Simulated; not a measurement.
# TbBr3: what a guessed cell relaxes into

The task: take a trial cell of TbBr3 to zero force and stress.

Computed with an electronic-structure code (DFT PBE, scalar-relativistic, plane waves, PAW; 4f electrons in the core of a trivalent norm-conserving potential, unless a step's input says otherwise).

### Step 1. The starting structure

Symmetry: Im-3m, No. 229, cubic system. The conventional cell has a = 6.769 Å, b = 6.769 Å, c = 6.769 Å, α = 90.00°, β = 90.00°, γ = 90.00°. Tb (site symmetry m-3m) is surrounded by 6 Br at 3.38 Å. Around Br (site symmetry 4/mmm) lie 2 Tb at 3.38 Å and 4 Br at 3.38 Å.

Coordinates:

```
Tb Br
1.0
    -3.38429    3.38429    3.38429
     3.38429   -3.38429    3.38429
     3.38429    3.38429   -3.38429
Tb Br
1 3
Direct
  0.00000 0.00000 0.00000
  0.00000 0.50000 0.50000
  0.50000 0.00000 0.50000
  0.50000 0.50000 0.00000
```

Recipe of the guess: random cell by space group and Wyckoff sites (Im-3m, No. 229). Its size is a rough estimate.

### Step 2. A first look at the guess

input.yaml reads:

```yaml
crystal:
  lattice:
    - [-3.38428587, 3.38428587, 3.38428587]
    - [3.38428587, -3.38428587, 3.38428587]
    - [3.38428587, 3.38428587, -3.38428587]
  atoms:
    - { symbol: Tb, position: [0.0, 0.0, 0.0] }
    - { symbol: Br, position: [0.0, 0.5, 0.5] }
    - { symbol: Br, position: [0.5, 0.0, 0.5] }
    - { symbol: Br, position: [0.5, 0.5, 0.0] }
basis:
  ecutwfc: 690
kpoints:
  mp_grid: { grid: [4, 4, 4] }
hamiltonian:
  xc: pbe
  pseudopotentials:
    kind: paw
    paw: { Tb: "pseudopotentials/pbe/nc/lanthanide_3plus/Tb.nc.paw" }
scf:
  occupations: { method: gaussian, width: 0.1 }
  lower_state_search: "off"
output:
  forces: true
  stress: true
  eigenvalues: true
```

Launch:

```console
dft run input.yaml --threads 1 --pin off --max-ram 2560MiB --backend cpu --events-out ev --progress --plain --runs-dir out
```

The program printed, cut to the lines that bear on the results:

```text
Warning: RAYON_NUM_THREADS=1 ignored (pool sized by the plan → 1); use --threads N
Tb: read from a norm-conserving record beside PAW files; such a site has no one-centre terms, and under a hybrid no exact exchange with its core (scaled_semilocal), whatever hamiltonian.pseudopotentials.frozen_core_exchange says
[...]
Pseudopotentials: kind: paw
Pseudopotential: Tb, nc, valence charge 11, recommended cutoff 680.284656 eV (normal), <dir>
Pseudopotential: Br, paw, valence charge 7, recommended cutoff 420 eV (normal), Br.paw
Functional definition: PBE
[...]
Crystal: 4 atoms, lattice volume = 155.046 Å³
Basis set: ecut = 690 eV, 6459 PW (Γ), exchange–correlation on 108×108×108 points (8 copies of the dense FFT grid, shifted against one another)
Bands: 20, of which v1, the nominal top of the filled ones, is band 16 counted from 1 (15 counted from 0)
Symmetry: 48 space group operations
Space group: Im-3m (ITA 229), of the structure as read, at distance tolerance 5.4e-5 Å
k-points: 8 of 64
[...]
SCF iter   1: F=—  HF=-9515.331970 eV  |F-HF|=—  |Δ(HF+E_count)|=         —  Δρ=3.33e-2  dr2=6.91e0  ethr=3.10e-3  ⟨swp⟩=7.0  Hψ=741  notcnv=0
[...]
SCF iter  11: F=-9512.834107 eV  HF=-9512.834107 eV  |F-HF|=1.82e-11  |Δ(HF+E_count)|=   1.13e-8  Δρ=1.30e-6  dr2=1.91e-9  ethr=3.13e-10  ⟨swp⟩=10.6  Hψ=971  notcnv=0
[...]
SCF converged after 11 iterations
Free energy (F): -9512.834107 eV
[...]
E sigma→0 (E₀):  -9512.833942 eV
Entropy (-TS):   -0.000330 eV (-0.082 meV/atom)
Fermi energy:    3.722566 eV
[...]
--- Forces (eV/Å), atoms counted from 1 ---
  atom   1  Tb     0.00000000     0.00000000    -0.00000000
  atom   2  Br     0.00000000    -0.00000000    -0.00000000
  atom   3  Br     0.00000000    -0.00000000    -0.00000000
  atom   4  Br     0.00000000    -0.00000000     0.00000000
[...]
--- Stress (GPa, compression-positive) ---
       -5.113689      -0.000000       0.000000
        0.000000      -5.113689       0.000000
        0.000000      -0.000000      -5.113689
  P = ⅓ Tr σ = -5.1137 GPa (-51.137 kbar)
--- Band table (eV; the first three rows and the last of 8) ---
  k-point 0: bands = ["-45.6363", "-22.0786", "-22.0786", "-22.0786", "-10.8548", "-10.1071", "-10.1071", "0.5436", "0.5436", "0.5436", "0.8595", "0.8595", "0.8595", "3.5029", "3.5029", "3.5029", "3.8576", "4.0939", "4.0939", "4.0939", "4.4444", "4.4444", "10.2408", "10.2408"]
[...]
```

Run time: 9.9 s. Hardware: 1 thread of Arm Neoverse N1, shared host; peak memory 0.43 GiB.

Read-out: pressure -5.1 GPa, largest force 0.00 eV/Å, gap on this mesh 0.31 eV. A guess like this is first relaxed loosely on the coarse mesh.

### Step 3. Rough relaxation on the coarse mesh

input.yaml: that of step 2 with these lines changed.

```diff
@@ -26 +26,6 @@
   eigenvalues: true
+relax:
+  adjacent_minimum: "off"
+  f_tol: 0.04
+  max_steps: 70
+  cell: { stress_tol: 0.4 }
```

Launch:

```console
dft run input.yaml --threads 1 --pin off --max-ram 2560MiB --backend cpu --events-out ev --progress --plain --runs-dir out
```

The program printed:

```text
Warning: RAYON_NUM_THREADS=1 ignored (pool sized by the plan → 1); use --threads N
Tb: read from a norm-conserving record beside PAW files; such a site has no one-centre terms, and under a hybrid no exact exchange with its core (scaled_semilocal), whatever hamiltonian.pseudopotentials.frozen_core_exchange says
Engine: dft, aarch64-unknown-linux-gnu
[... 4 set-up lines as earlier in the session ...]
  parameter kappa = 0.804
  parameter beta = 0.06672455060314922
  exchange = pbe_x(kappa = kappa, mu = beta*pi^2/3)
  correlation = pbe_c(beta = beta)
Crystal: 4 atoms, lattice volume = 155.046 Å³
Basis set: ecut = 690 eV, 6459 PW (Γ), exchange–correlation on 108×108×108 points (8 copies of the dense FFT grid, shifted against one another)
Bands: 20, of which v1, the nominal top of the filled ones, is band 16 counted from 1 (15 counted from 0)
[... 2 set-up lines as earlier in the session ...]
k-points: 8 of 64
Non-local potential: Tb, projectors of the file, l = 0: 2, l = 1: 2, l = 2: 2, l = 3: 1
Non-local potential: Br, projectors of the file, l = 0: 2, l = 1: 2, l = 2: 2
PAW form: soft (Blöchl's): semilocal exchange-correlation on the pseudo side does not see the compensation charge
PAW one-centre angular grid: Br, 110 points (default); XC on 64 Gauss nodes
Initial density: superposition of atomic densities (chi_scale 0.1, normalization cell)
Initial wavefunctions: pseudopotential atomic-orbital guess
Functional: x = pbe(κ = 0.804, μ = 0.2195149727645171), c = pbe(β = 0.06672455060314922)
SCF iter   1: F=—  HF=-9515.331970 eV  |F-HF|=—  |Δ(HF+E_count)|=         —  Δρ=3.33e-2  dr2=6.91e0  ethr=3.10e-3  ⟨swp⟩=7.0  Hψ=741  notcnv=0
preconditioner: auto → Resta (q_TF=auto, 2.097 Å⁻¹)  ε∞=3.8  [insulator: Δε(μ)=2.129 eV  Ē_g=8.750 eV  σ=0.100 eV  W_gap=1.00  n_scr=18 (ndim 8)  ℏωp=14.6 eV  f_vac=0.000  D(μ)=0.00/eV (n_scr^D=0)  ε∞_Penn≈3.8]
SCF iter   2: F=—  HF=-9513.256008 eV  |F-HF|=—  |Δ(HF+E_count)|=    2.08e0  Δρ=1.58e-2  dr2=1.60e0  ethr=3.10e-3  ⟨swp⟩=4.0  Hψ=444  notcnv=0
SCF iter   3: F=—  HF=-9512.845411 eV  |F-HF|=—  |Δ(HF+E_count)|=   4.11e-1  Δρ=7.28e-3  dr2=1.53e-1  ethr=3.10e-3  ⟨swp⟩=7.5  Hψ=1311  notcnv=0
automatic band count: the SCF goes on with 24 bands, as 20 were too few: the levels above may hold too much charge
SCF iter   4: F=—  HF=-9512.856629 eV  |F-HF|=—  |Δ(HF+E_count)|=   1.12e-2  Δρ=4.10e-3  dr2=1.18e-1  ethr=4.78e-4  ⟨swp⟩=3.5  Hψ=423  notcnv=0  defer=17
SCF iter   5: F=—  HF=-9512.837947 eV  |F-HF|=—  |Δ(HF+E_count)|=   1.87e-2  Δρ=1.86e-3  dr2=2.47e-2  ethr=3.69e-4  ⟨swp⟩=1.1  Hψ=178  notcnv=0  defer=17
SCF iter   6: F=—  HF=-9512.834101 eV  |F-HF|=—  |Δ(HF+E_count)|=   3.85e-3  Δρ=3.18e-4  dr2=5.62e-4  ethr=7.72e-5  ⟨swp⟩=2.2  Hψ=221  notcnv=0  defer=17
SCF iter   7: F=—  HF=-9512.834162 eV  |F-HF|=—  |Δ(HF+E_count)|=   6.12e-5  Δρ=1.51e-4  dr2=9.29e-5  ethr=1.76e-6  ⟨swp⟩=2.5  Hψ=302  notcnv=0  defer=17
SCF iter   8: F=—  HF=-9512.834118 eV  |F-HF|=—  |Δ(HF+E_count)|=   4.38e-5  Δρ=1.05e-4  dr2=6.11e-5  ethr=2.90e-7  ⟨swp⟩=1.5  Hψ=200  notcnv=0  defer=17
SCF iter   9: F=—  HF=-9512.834109 eV  |F-HF|=—  |Δ(HF+E_count)|=   9.92e-6  Δρ=4.13e-5  dr2=9.85e-6  ethr=1.91e-7  ⟨swp⟩=1.5  Hψ=193  notcnv=0  defer=17
SCF iter  10: F=—  HF=-9512.834107 eV  |F-HF|=—  |Δ(HF+E_count)|=   1.87e-6  Δρ=5.37e-6  dr2=1.08e-7  ethr=3.08e-8  ⟨swp⟩=2.0  Hψ=238  notcnv=0  defer=17
SCF iter  11: F=-9512.834107 eV  HF=-9512.834107 eV  |F-HF|=1.82e-11  |Δ(HF+E_count)|=   1.13e-8  Δρ=1.30e-6  dr2=1.91e-9  ethr=3.13e-10  ⟨swp⟩=10.6  Hψ=971  notcnv=0
SCF 1 converged in 11 iterations: F = -9512.834107 eV  dr2 = 1.91e-9
relax step   1: F+E_penalty+E_count = -9512.83410668 eV  Δ(F+E_penalty+E_count) = +0.000e0 eV  max|allowed force component| = 7.285e-30 eV/Å  Δτ_max = 0.0000 Å  P = -5.114 GPa  Ω = 155.046 Å³  (11 SCF iters, dr2 threshold 1.00e-7 eV, accepted)
Crystal: 4 atoms, lattice volume = 133.075 Å³
Basis set: ecut = 690 eV, 5425 PW (Γ), exchange–correlation on 108×108×108 points (8 copies of the dense FFT grid, shifted against one another)
Bands: 24, of which v1, the nominal top of the filled ones, is band 16 counted from 1 (15 counted from 0)
Initial density: handed on by an earlier stage of this run
Initial wavefunctions: those handed on with the density
iter 1 solved again at ethr=8.15e-5 eV; its pass at ethr=3.10e-3 eV (dr2=2.61e-2 eV) is discarded
SCF iter   1: F=—  HF=-9513.362595 eV  |F-HF|=—  |Δ(HF+E_count)|=         —  Δρ=2.59e-3  dr2=2.57e-2  ethr=8.15e-5  ⟨swp⟩=2.0  Hψ=1341  notcnv=0
preconditioner: auto → Resta (q_TF=auto, 2.151 Å⁻¹)  ε∞=4.7  [insulator: Δε(μ)=0.281 eV  Ē_g=8.246 eV  σ=0.100 eV  W_gap=0.95  n_scr=18 (ndim 8)  ℏωp=15.8 eV  f_vac=0.000  D(μ)=0.16/eV (n_scr^D=0)  ε∞_Penn≈4.7]
SCF iter   2: F=—  HF=-9513.358764 eV  |F-HF|=—  |Δ(HF+E_count)|=   3.83e-3  Δρ=1.47e-3  dr2=5.78e-3  ethr=8.02e-5  ⟨swp⟩=1.1  Hψ=193  notcnv=0
SCF iter   3: F=—  HF=-9513.359083 eV  |F-HF|=—  |Δ(HF+E_count)|=   3.19e-4  Δρ=6.20e-4  dr2=9.69e-4  ethr=1.81e-5  ⟨swp⟩=2.9  Hψ=321  notcnv=0
SCF iter   4: F=—  HF=-9513.359758 eV  |F-HF|=—  |Δ(HF+E_count)|=   6.75e-4  Δρ=1.84e-4  dr2=6.72e-5  ethr=3.03e-6  ⟨swp⟩=2.8  Hψ=327  notcnv=0
SCF iter   5: F=—  HF=-9513.359867 eV  |F-HF|=—  |Δ(HF+E_count)|=   1.09e-4  Δρ=3.12e-5  dr2=1.53e-6  ethr=2.10e-7  ⟨swp⟩=2.1  Hψ=276  notcnv=0
SCF iter   6: F=-9513.359873 eV  HF=-9513.359873 eV  |F-HF|=6.14e-8  |Δ(HF+E_count)|=   5.92e-6  Δρ=5.31e-6  dr2=3.79e-8  ethr=1.25e-9  ⟨swp⟩=9.2  Hψ=1079  notcnv=0
SCF 2 converged in 6 iterations: F = -9513.359873 eV  dr2 = 3.79e-8
relax step   2: F+E_penalty+E_count = -9513.35987328 eV  Δ(F+E_penalty+E_count) = -5.258e-1 eV  max|allowed force component| = 3.969e-30 eV/Å  Δτ_max = 0.0000 Å  P = -2.032 GPa  Ω = 133.075 Å³  energy of the carried Pulay correction = +2.584e-4 eV  (6 SCF iters, dr2 threshold 4.00e-7 eV, accepted)
Crystal: 4 atoms, lattice volume = 121.732 Å³
Basis set: ecut = 690 eV, 5017 PW (Γ), exchange–correlation on 108×108×108 points (8 copies of the dense FFT grid, shifted against one another)
iter 1 solved again at ethr=1.05e-4 eV; its pass at ethr=3.10e-3 eV (dr2=3.34e-2 eV) is discarded
SCF iter   1: F=—  HF=-9513.404223 eV  |F-HF|=—  |Δ(HF+E_count)|=         —  Δρ=2.78e-3  dr2=3.23e-2  ethr=1.05e-4  ⟨swp⟩=2.2  Hψ=1250  notcnv=0
preconditioner: auto → Resta (q_TF=auto, 2.184 Å⁻¹)  ε∞=4.6  [insulator: Δε(μ)=0.099 eV  Ē_g=8.741 eV  σ=0.100 eV  W_gap=0.51  n_scr=18 (ndim 8)  ℏωp=16.5 eV  f_vac=0.000  D(μ)=1.03/eV (n_scr^D=0)  ε∞_Penn≈4.6]
SCF iter   2: F=—  HF=-9513.398153 eV  |F-HF|=—  |Δ(HF+E_count)|=   6.07e-3  Δρ=1.30e-3  dr2=3.68e-3  ethr=1.01e-4  ⟨swp⟩=1.4  Hψ=196  notcnv=0
SCF iter   3: F=—  HF=-9513.397711 eV  |F-HF|=—  |Δ(HF+E_count)|=   4.42e-4  Δρ=7.01e-4  dr2=1.16e-3  ethr=1.15e-5  ⟨swp⟩=2.5  Hψ=267  notcnv=0
SCF iter   4: F=—  HF=-9513.397937 eV  |F-HF|=—  |Δ(HF+E_count)|=   2.26e-4  Δρ=1.55e-4  dr2=3.77e-5  ethr=3.64e-6  ⟨swp⟩=2.2  Hψ=296  notcnv=0
SCF iter   5: F=—  HF=-9513.397969 eV  |F-HF|=—  |Δ(HF+E_count)|=   3.21e-5  Δρ=3.57e-5  dr2=3.81e-6  ethr=1.18e-7  ⟨swp⟩=2.6  Hψ=316  notcnv=0
SCF iter   6: F=-9513.397971 eV  HF=-9513.397971 eV  |F-HF|=1.73e-7  |Δ(HF+E_count)|=   1.97e-6  Δρ=6.48e-6  dr2=5.15e-8  ethr=1.25e-9  ⟨swp⟩=9.1  Hψ=1082  notcnv=0
SCF 3 converged in 6 iterations: F = -9513.397971 eV  dr2 = 5.15e-8
relax step   3: F+E_penalty+E_count = -9513.39797123 eV  Δ(F+E_penalty+E_count) = -3.810e-2 eV  max|allowed force component| = 3.920e-30 eV/Å  Δτ_max = 0.0000 Å  P = +1.218 GPa  Ω = 121.732 Å³  energy of the carried Pulay correction = +4.080e-4 eV  (6 SCF iters, dr2 threshold 4.00e-7 eV, accepted)
Crystal: 4 atoms, lattice volume = 125.749 Å³
Basis set: ecut = 690 eV, 5233 PW (Γ), exchange–correlation on 108×108×108 points (8 copies of the dense FFT grid, shifted against one another)
iter 1 solved again at ethr=1.52e-5 eV; its pass at ethr=3.10e-3 eV (dr2=4.85e-3 eV) is discarded
SCF iter   1: F=—  HF=-9513.412378 eV  |F-HF|=—  |Δ(HF+E_count)|=         —  Δρ=1.01e-3  dr2=4.57e-3  ethr=1.52e-5  ⟨swp⟩=2.8  Hψ=1170  notcnv=0
preconditioner: auto → Resta (q_TF=auto, 2.172 Å⁻¹)  ε∞=4.5  [insulator: Δε(μ)=0.321 eV  Ē_g=8.674 eV  σ=0.100 eV  W_gap=0.98  n_scr=18 (ndim 8)  ℏωp=16.2 eV  f_vac=0.007  D(μ)=0.09/eV (n_scr^D=0)  ε∞_Penn≈4.5]
SCF iter   2: F=—  HF=-9513.411385 eV  |F-HF|=—  |Δ(HF+E_count)|=   9.93e-4  Δρ=4.77e-4  dr2=6.33e-4  ethr=1.43e-5  ⟨swp⟩=1.4  Hψ=195  notcnv=0
SCF iter   3: F=—  HF=-9513.411308 eV  |F-HF|=—  |Δ(HF+E_count)|=   7.63e-5  Δρ=2.11e-4  dr2=1.08e-4  ethr=1.98e-6  ⟨swp⟩=2.9  Hψ=315  notcnv=0
SCF iter   4: F=—  HF=-9513.411310 eV  |F-HF|=—  |Δ(HF+E_count)|=   1.69e-6  Δρ=5.12e-5  dr2=5.34e-6  ethr=3.38e-7  ⟨swp⟩=2.6  Hψ=311  notcnv=0
SCF iter   5: F=-9513.411320 eV  HF=-9513.411319 eV  |F-HF|=2.97e-7  |Δ(HF+E_count)|=   9.55e-6  Δρ=1.11e-5  dr2=2.54e-7  ethr=1.25e-9  ⟨swp⟩=6.6  Hψ=1167  notcnv=0
SCF 4 converged in 5 iterations: F = -9513.411320 eV  dr2 = 2.54e-7
relax step   4: F+E_penalty+E_count = -9513.41131979 eV  Δ(F+E_penalty+E_count) = -1.335e-2 eV  max|allowed force component| = 7.083e-30 eV/Å  Δτ_max = 0.0000 Å  P = -0.114 GPa  Ω = 125.749 Å³  energy of the carried Pulay correction = +3.536e-4 eV  (5 SCF iters, dr2 threshold 4.00e-7 eV, accepted)
Basis set: ecut = 690 eV, 5233 PW (Γ), exchange–correlation on 96×96×96 points (8 copies of the dense FFT grid, shifted against one another)
Initial wavefunctions: pseudopotential atomic-orbital guess (no wavefunctions were taken with the density)
iter 1 solved again at ethr=2.26e-6 eV; its pass at ethr=3.10e-3 eV (dr2=7.22e-4 eV) is discarded
SCF iter   1: F=—  HF=-9513.411232 eV  |F-HF|=—  |Δ(HF+E_count)|=         —  Δρ=2.22e-5  dr2=2.63e-7  ethr=2.26e-6  ⟨swp⟩=3.9  Hψ=1600  notcnv=0
eigensolver tolerance schedule: the retry pair's looser diagonalisation over-reported the residual by 2741.57 of it (diagonalisation noise at an unbounded share of the residual, at the tolerance the schedule requests for it); recorded, not acted on — ethr = c·dr2/N_el stays at c = 1.0e-1
preconditioner: auto → Resta (q_TF=auto, 2.172 Å⁻¹)  ε∞=4.5  [insulator: Δε(μ)=0.274 eV  Ē_g=8.637 eV  σ=0.100 eV  W_gap=0.95  n_scr=18 (ndim 8)  ℏωp=16.2 eV  f_vac=0.004  D(μ)=0.17/eV (n_scr^D=0)  ε∞_Penn≈4.5]
SCF iter   2: F=—  HF=-9513.411158 eV  |F-HF|=—  |Δ(HF+E_count)|=   7.42e-5  Δρ=1.25e-5  dr2=8.84e-8  ethr=8.23e-10  ⟨swp⟩=3.8  Hψ=452  notcnv=0
SCF iter   3: F=—  HF=-9513.411158 eV  |F-HF|=—  |Δ(HF+E_count)|=   3.88e-7  Δρ=3.06e-6  dr2=2.30e-8  ethr=2.76e-10  ⟨swp⟩=2.0  Hψ=288  notcnv=0
SCF iter   4: F=-9513.411158 eV  HF=-9513.411158 eV  |F-HF|=3.89e-9  |Δ(HF+E_count)|=   3.13e-8  Δρ=1.59e-6  dr2=1.95e-9  ethr=8.00e-12  ⟨swp⟩=6.5  Hψ=1048  notcnv=0
SCF 5 converged in 4 iterations: F = -9513.411158 eV  dr2 = 1.95e-9
relax step   5: F+E_penalty+E_count = -9513.41115795 eV  Δ(F+E_penalty+E_count) = +1.618e-4 eV  max|allowed force component| = 4.357e-30 eV/Å  Δτ_max = 0.0000 Å  P = -0.113 GPa  Ω = 125.749 Å³  stress off target by 1.13e-1 GPa  SCF on the basis re-selected at this cell (its energy is not comparable with the rows above)  (4 SCF iters)
basis re-selected at this cell: Δ(F+E_penalty+E_count) = +1.618e-4 eV, ΔP = +0.001 GPa vs the last step (what re-selecting the basis moved, of the pressure what is left beyond the Pulay correction that the steps carried, after the strain that the cell walked since its last selection, with what the two solves' SCF thresholds leave and, on support functions, any second-order correction that the steps lacked; it is no measure of the basis error at this ecutwfc). The dense FFT grid was sized anew with the basis: this SCF ran on 48×48×48 points, the steps before it on 54×54×54, so part of this shift can come from that change (see relax.cell in the input reference). This SCF's stress stands 1.13e-1 GPa from its target on what of the cell is left free (relax.cell.stress_tol is 4.00e-1 GPa) and its largest allowed force component is 4.36e-30 eV/Å (relax.f_tol is 4.00e-2 eV/Å): within both
SCF converged after 4 iterations
Free energy (F): -9513.411158 eV
Harris-Foulkes:  -9513.411158 eV  (|F-HF|=3.89e-9)
Internal energy: -9513.410285 eV  (E = F + TS)
E sigma→0 (E₀):  -9513.410721 eV
Entropy (-TS):   -0.000873 eV (-0.218 meV/atom)
Fermi energy:    6.041372 eV
--- Per-component energies (eV) ---
  E_band       = -200.283867
  E_kinetic    = 675.439245
  E_local      = -1240.384024  (includes V_loc(G=0)·N_el)
  E_nonlocal   = 243.092582
  E_hartree    = 331.002819
  E_xc         = -1084.826172
  E_vxc        = -505.330988  (∫ρ·V_xc dr)
  E_paw        = -6740.223068  (= ΣΔE_a)
  E_vpaw       = -35.106924  (= ΣTr[D̂ρ^β])
  E_aug_tail   = -0.000000  (compensation charges beyond the density's cutoff)
  E_ewald      = -1697.511666
  E_smearing   = -0.000873  (= −TS)
  E_closure    = -0.000000  (closes the sum)
  Σ components = -9513.411158   (vs F -9513.411158, Δ=0.00e0)
--- Forces (eV/Å), atoms counted from 1 ---
  atom   1  Tb    -0.00000000     0.00000000    -0.00000000
  atom   2  Br     0.00000000    -0.00000000    -0.00000000
  atom   3  Br     0.00000000     0.00000000    -0.00000000
  atom   4  Br     0.00000000     0.00000000     0.00000000
  max |Σ_I F_I| component: 1.56e-29 eV/Å
--- Stress (GPa, compression-positive) ---
       -0.113243      -0.000000       0.000000
        0.000000      -0.113243      -0.000000
        0.000000      -0.000000      -0.113243
  P = ⅓ Tr σ = -0.1132 GPa (-1.132 kbar)
--- Band table (eV; the first three rows and the last of 8) ---
  k-point 0: bands = ["-42.8045", "-19.3053", "-19.3053", "-19.3053", "-9.5962", "-8.3408", "-8.3408", "1.7209", "1.7209", "1.7209", "2.4987", "2.4987", "2.4987", "5.8387", "5.8387", "5.8387", "6.1768", "6.1768", "6.1768", "6.4569", "7.0219", "7.0219", "12.7781", "12.7781"]
  k-point 1: bands = ["-42.8045", "-19.3081", "-19.3063", "-19.3057", "-9.4226", "-8.5134", "-8.3410", "1.5720", "1.6891", "2.0910", "2.1153", "2.2832", "2.4350", "4.8059", "5.0646", "5.7447", "6.6235", "6.6951", "6.8734", "6.9628", "8.0381", "8.1822", "11.8385", "12.0332"]
  k-point 2: bands = ["-42.8045", "-19.3109", "-19.3074", "-19.3062", "-9.1158", "-8.8181", "-8.3411", "1.1602", "1.4395", "1.8669", "2.3791", "3.1510", "3.2479", "3.4079", "3.6526", "5.6858", "7.0427", "7.0918", "7.3061", "7.6493", "9.4849", "10.4033", "10.6852", "10.9114"]
  k-point 7: bands = ["-42.8045", "-19.3073", "-19.3073", "-19.3073", "-9.1066", "-9.1066", "-8.0460", "1.0009", "1.0009", "1.0009", "3.0161", "3.0161", "3.0161", "5.9025", "5.9025", "5.9025", "6.9011", "6.9011", "6.9011", "7.1036", "7.1036", "7.2620", "13.3322", "13.3322"]
--- Relaxed structure (4 steps of the walk, 4 accepted, 1 SCFs on fresh bases) ---
  F+E_penalty+E_count = -9513.41115795 eV   max|allowed force component| = 4.357e-30 eV/Å   (the final SCF, on the basis selected at the relaxed cell)
  cell:  # Å, volume = 125.7487 Å³
    - [-3.156078746464157, 3.156078746464157, 3.156078746464157]
    - [3.156078746464157, -3.156078746464157, 3.156078746464157]
    - [3.156078746464157, 3.156078746464157, -3.156078746464157]
  atoms:
    - { symbol: Tb, position: [-1.4078806041652058e-36, 2.0451318249917667e-35, 1.933983356241248e-35] }
    - { symbol: Br, position: [5.542932210160873e-34, 0.5, 0.5] }
    - { symbol: Br, position: [0.5, 5.086162503334536e-35, 0.5] }
    - { symbol: Br, position: [0.5, 0.5, 4.170181898293011e-34] }
```

Wall time 39 s (1 thread of Arm Neoverse N1, shared host); peak memory 0.44 GiB.

The steps of the relaxation:

| step | energy from step 1 (eV/cell) | largest force component (eV/Å) | pressure (GPa) | volume (Å³) |
| --- | --- | --- | --- | --- |
| 1 | 0.0000 | 0.0000 | -5.11 | 155.05 |
| 2 | -0.5258 | 0.0000 | -2.03 | 133.08 |
| 3 | -0.5639 | 0.0000 | 1.22 | 121.73 |
| 4 | -0.5772 | 0.0000 | -0.11 | 125.75 |
| 5 | -0.5771 | 0.0000 | -0.11 | 125.75 |

Step 1 is the start. Step 5 repeats the geometry before it on a plane-wave basis chosen anew for that cell, so its energy need not be comparable with the rows above.

Lengths and angles in the start's conventional setting:

|  | before | after | change |
| --- | --- | --- | --- |
| a (Å) | 6.769 | 6.312 | -6.7 % |
| b (Å) | 6.769 | 6.312 | -6.7 % |
| c (Å) | 6.769 | 6.312 | -6.7 % |
| volume (Å³/atom) | 38.76 | 31.44 | -18.9 % |
| shortest distance (Å) | 3.384 | 3.156 | -6.7 % |
| space group (0.01 Å) | Im-3m | Im-3m | same |

The run keeps the 48 symmetry operations of the start, so it could not have lowered the symmetry.

(Continued in part 2 of 2.)
